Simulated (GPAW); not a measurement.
Crystal: MoI.

```xyz
2
Lattice="0.0000 3.1789 3.1789 3.1789 0.0000 3.1789 3.1789 3.1789 0.0000" Properties=species:S:1:pos:R:3 pbc="T T T"
Mo    0.0000    0.0000    0.0000
I     4.7683    4.7683    4.7683
```

The cell was built by a generator and needn't be a form met in nature.

```yaml
Program: GPAW 26.7.0
Task: relaxation of cell and atoms
Functional: PBE
Potentials_or_basis: GPAW PAW data sets (gpaw-data 1.2.1)
Cutoff: 600 eV
Basis: pw
k_mesh: 7 × 7 × 7
Occupations: fermi-dirac, width 0.05 eV
Spin: no spin polarisation
Hubbard_terms: Mo d U = 5 eV
```

At the start: pressure 3.1 GPa; volume 32.12 Å³/atom.

Problem. Where does the relaxation end?

Solution. Over 4 steps the energy falls by 19.9 meV/atom and the volume is 34.39 Å³/atom (+7.1 %); space group F-43m (No. 216, to 0.05 Å).

Step by step:
| step | energy change (eV) | largest force (eV/Å) | pressure (GPa) | volume (Å³) |
| --- | --- | --- | --- | --- |
| 1 | 0.0000 | 0.0000 | 3.11 | 64.25 |
| 2 | -0.0148 | 0.0000 | 2.40 | 65.11 |
| 3 | -0.0395 | 0.0000 | 0.28 | 68.32 |
| 4 | -0.0397 | 0.0000 | 0.05 | 68.78 |

Final structure:
```yaml
crystal:
  lattice:
    - [0.00000, 3.25188, 3.25188]
    - [3.25188, 0.00000, 3.25188]
    - [3.25188, 3.25188, 0.00000]
  atoms:
    - { symbol: Mo, position: [0.00000, 0.00000, 0.00000] }
    - { symbol: I, position: [0.75000, 0.75000, 0.75000] }
```

Caveat: the real-space grid changes only in steps as the cell moves; an odd number of electrons without spin polarisation forces a metal; a magnetic or distorted state may lie lower; U without spin polarisation on a metal has little footing.

Timing: the PBE+U cell relaxation behind this (2 atoms in its input) took 88 s of wall time on one thread of Arm Neoverse V1. The host was shared, so the time is rough.
